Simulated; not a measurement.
# triplet GeTe at 6 levels

Aim: a comparison of 6 runs (UHF/STO-3G, UCAM-B3LYP/STO-3G, UHSE06/STO-3G, UPBE0/STO-3G, USVWN5/STO-3G, UCCSD/STO-3G) of triplet GeTe. 

The results are computed with an electronic-structure code.

73 further runs of the same task are left out: 41 that didn't finish, 32 set aside as unsound or not needed.

### Step 1. The system as given

GeTe has 2 atoms, charge 0, and is taken as a triplet. SMILES of the parent species: `[Ge][Te]`. The bond length is the one measured for the parent species. That shape belongs to the parent species and isn't relaxed for this state.

Bond lengths: Ge1–Te2 2.340 Å.

### Step 2. A single-point energy at UHF/STO-3G (run 1)

run.yaml reads:

```yaml
crystal:
  periodic: [false, false, false]
  atoms:
    - {symbol: Ge, position_ang: [0.000000, 0.000000, 0.000000]}
    - {symbol: Te, position_ang: [0.000000, 0.000000, 2.340165]}
basis:
  gaussian:
    orbitals: STO-3G
magnetization:
  spin_polarized: true
  initial_magnetization: 2
hamiltonian:
  xc: hf
accuracy: high
```

The run is started by

```console
$ dft run run.yaml --threads 1 --pin off --max-ram 2610MiB --events-out events.jsonl --progress --plain --runs-dir runs
```

Output:

```text
Warning: RAYON_NUM_THREADS=1 ignored (pool sized by the plan → 1); use --threads N
Functional definition: HF
  name "HF"
  exchange = exact_x
  correlation = 0
564 factors; integrals over basis functions are off by at most 4.8e-9 eV
mean field evaluation 1: about -233984.1174 eV, gradient 8.9e0 eV
mean field evaluation 2: about -233984.1570 eV, gradient 8.9e0 eV
mean field evaluation 4: about -233985.3686 eV, gradient 1.1e0 eV
mean field evaluation 8: about -233985.5009 eV, gradient 4.1e-1 eV
mean field evaluation 16: about -233985.6002 eV, gradient 1.2e-7 eV
mean field evaluation 32: about -233985.6002 eV, gradient 1.4e-8 eV
mean field evaluation 64: about -233984.9534 eV, gradient 3.2e0 eV
mean field evaluation 96: about -233985.8597 eV, gradient 4.2e-1 eV
mean field evaluation 128: about -233983.8307 eV, gradient 6.2e0 eV
mean field evaluation 160: about -233976.1123 eV, gradient 1.4e1 eV
mean field evaluation 192: about -233985.4068 eV, gradient 2.5e0 eV
mean field evaluation 224: about -233981.5668 eV, gradient 6.6e0 eV
mean field evaluation 256: about -233985.4622 eV, gradient 4.1e-1 eV
mean field -233985.91918208 eV, -8598.8239285890 hartree, gradient 1.4e-8 eV, S^2 2.004527; 10 other end points of the search recorded, 0 dependent functions left out
reference -233985.91918208 eV, -8598.8239285890 hartree; 43, 41 occupied and 2, 4 virtual orbitals, 564 factors
Total energy: -233985.91918208 eV, -8598.8239285890 hartree
```

It took 6.3 s on 1 thread of Arm Neoverse V1, shared host; peak memory 0.14 GiB.

### Step 3. The energy at UCAM-B3LYP/STO-3G (run 2)

input.yaml reads:

```yaml
basis:
  gaussian:
    orbitals: STO-3G
crystal:
  periodic: [false, false, false]
  atoms:
    - {symbol: Ge, position_ang: [0.000000, 0.000000, 0.000000]}
    - {symbol: Te, position_ang: [0.000000, 0.000000, 2.340165]}
hamiltonian:
  xc: {name: CAM-B3LYP}
magnetization:
  spin_polarized: true
  initial_magnetization: 2
accuracy: high
```

The run is started by

```console
$ dft run input.yaml --threads 1 --pin off --max-ram 2610MiB --events-out events.jsonl --progress --plain --runs-dir runs
```

Output:

```text
Warning: RAYON_NUM_THREADS=1 ignored (pool sized by the plan → 1); use --threads N
Functional definition: CAM-B3LYP
  name "CAM-B3LYP"
  parameter alpha = 0.19
  parameter beta = 0.46
  parameter omega = 0.33/bohr
  parameter ac = 0.81
  exchange = (1 - alpha - beta)*b88_x + beta*b88_x_sr(omega) + alpha*exact_x + beta*exact_x_lr(omega)
  correlation = (1 - ac)*vwn5_c + ac*lyp_c
564 factors; integrals over basis functions are off by at most 4.8e-9 eV
124 factors; integrals over basis functions are off by at most 1.3e-9 eV
mean field evaluation 1: about -234073.2775 eV, gradient 3.0e1 eV
mean field evaluation 2: about -234041.3587 eV, gradient 5.5e1 eV
mean field evaluation 4: about -234084.0244 eV, gradient 1.9e0 eV
mean field evaluation 8: about -234084.0976 eV, gradient 1.0e-1 eV
mean field evaluation 16: about -234084.1079 eV, gradient 5.4e-4 eV
mean field evaluation 32: about -234084.2154 eV, gradient 2.1e-1 eV
mean field evaluation 64: about -234082.2068 eV, gradient 1.2e1 eV
mean field -234084.21505642 eV, -8602.4362353438 hartree, gradient 2.4e-8 eV, S^2 2.001016; 8 other end points of the search recorded, 0 dependent functions left out
reference -234084.21506968 eV, -8602.4362358309 hartree; 43, 41 occupied and 2, 4 virtual orbitals, 564 factors
Total energy: -234084.21506968 eV, -8602.4362358309 hartree
```

Run time: 17 s. Hardware: 1 thread of Arm Neoverse V1, shared host; peak memory 0.23 GiB.

Run 3 isn't shown in full; the table further down has it.

### Step 4. The energy at UPBE0/STO-3G (run 4)

input.yaml reads:

```yaml
crystal:
  periodic: [false, false, false]
  atoms:
    - {symbol: Ge, position_ang: [0.000000, 0.000000, 0.000000]}
    - {symbol: Te, position_ang: [0.000000, 0.000000, 2.340165]}
basis:
  gaussian:
    orbitals: STO-3G
magnetization:
  spin_polarized: true
  initial_magnetization: 2
hamiltonian:
  xc: {name: PBE0}
accuracy: high
```

The run is started by

```console
$ dft run input.yaml --threads 1 --pin off --max-ram 2610MiB --events-out events.jsonl --progress --plain --runs-dir runs
```

Output:

```text
Warning: RAYON_NUM_THREADS=1 ignored (pool sized by the plan → 1); use --threads N
Functional definition: PBE0
  name "PBE0"
  parameter a = 0.25
  parameter kappa = 0.804
  parameter beta = 0.06672455060314922
  exchange = (1 - a)*pbe_x(kappa = kappa, mu = beta*pi^2/3) + a*exact_x
  correlation = pbe_c(beta = beta)
564 factors; integrals over basis functions are off by at most 4.8e-9 eV
mean field evaluation 1: about -234046.4514 eV, gradient 4.1e1 eV
mean field evaluation 2: about -234003.3930 eV, gradient 5.4e1 eV
mean field evaluation 4: about -234063.8704 eV, gradient 3.2e0 eV
mean field evaluation 8: about -234064.1748 eV, gradient 3.4e-1 eV
mean field evaluation 16: about -234064.1896 eV, gradient 3.3e-4 eV
mean field evaluation 32: about -234064.1897 eV, gradient 9.3e-2 eV
mean field evaluation 64: about -234063.7816 eV, gradient 1.5e-2 eV
mean field evaluation 96: about -234063.5780 eV, gradient 8.2e0 eV
mean field evaluation 128: about -234063.9681 eV, gradient 8.6e-1 eV
mean field -234064.19628245 eV, -8601.7005589694 hartree, gradient 4.6e-8 eV, S^2 2.005864; 15 other end points of the search recorded, 0 dependent functions left out
reference -234064.19628379 eV, -8601.7005590188 hartree; 43, 41 occupied and 2, 4 virtual orbitals, 564 factors
Total energy: -234064.19628379 eV, -8601.7005590188 hartree
```

Run time: 36 s. Hardware: 1 thread of Arm Neoverse V1, shared host; peak memory 0.22 GiB.

Run 5 isn't shown in full; the table further down has it.

### Step 5. The energy at UCCSD/STO-3G (run 6)

molecule.yaml reads:

```yaml
crystal:
  periodic: [false, false, false]
  atoms:
    - {symbol: Ge, position_ang: [0.000000, 0.000000, 0.000000]}
    - {symbol: Te, position_ang: [0.000000, 0.000000, 2.340165]}
basis:
  gaussian: {orbitals: STO-3G}
magnetization: {spin_polarized: true, initial_magnetization: 2}
correlation: {method: ccsd, frozen_orbitals: {Ge: 9, Te: 18}}
accuracy: high
scf: {omitted_lower_state_checks: [cluster_reference, increment]}
```

The run is started by

```console
$ dft run molecule.yaml --threads 1 --pin off --max-ram 2610MiB --events-out events.jsonl --progress --plain --runs-dir runs
```

Output:

```text
Warning: RAYON_NUM_THREADS=1 ignored (pool sized by the plan → 1); use --threads N
[... 18 lines left out ...]
27 core orbitals not correlated: weight in the atoms' cores, before any rotation towards them, 1.000 or more for the frozen orbitals, at most 0.000 for the correlated occupied ones
[... 35 lines left out ...]
Total energy: -233986.86536487 eV, -8598.8587001653 hartree
Checks for a lower state left out: cluster_reference, increment
```

It took 8.4 s on 1 thread of Arm Neoverse V1, shared host; peak memory 0.14 GiB.

### Step 6. All runs side by side

| run | level | frozen core orbitals | energy (Eh) | ⟨S²⟩ | wall time |
| --- | --- | --- | --- | --- | --- |
| 1 | UHF/STO-3G | – | -8598.823929 | 2.005 | 6.3 s |
| 2 | UCAM-B3LYP/STO-3G | – | -8602.436236 | 2.001 | 17 s |
| 3 | UHSE06/STO-3G | – | -8601.722371 | 2.007 | 47 s |
| 4 | UPBE0/STO-3G | – | -8601.700559 | 2.006 | 36 s |
| 5 | USVWN5/STO-3G | – | -8592.850601 | 2.005 | 16 s |
| 6 | UCCSD/STO-3G | 27 | -8598.858700 | 2.005 | 8.4 s |

### Step 7. Results

| quantity | value |
| --- | --- |
| run 6: total energy | -8598.85870 Eh |
| run 6: correlation energy (27 core orbitals frozen) | -34.8 mEh |
| run 6: ⟨S²⟩ of the reference determinant | 2.005 |
| run 6: T1 diagnostic | 0.011 |

In words: Totals of different functionals can't be ranked against each other. In runs 1, 2, 3, 4, 5, 6 the basis is minimal, so the values are rough. In runs 1, 2, 3, 4, 5, 6 relativity is left out where basis or elements ask for it. All runs together took 2.2 min, the longest 47 s.
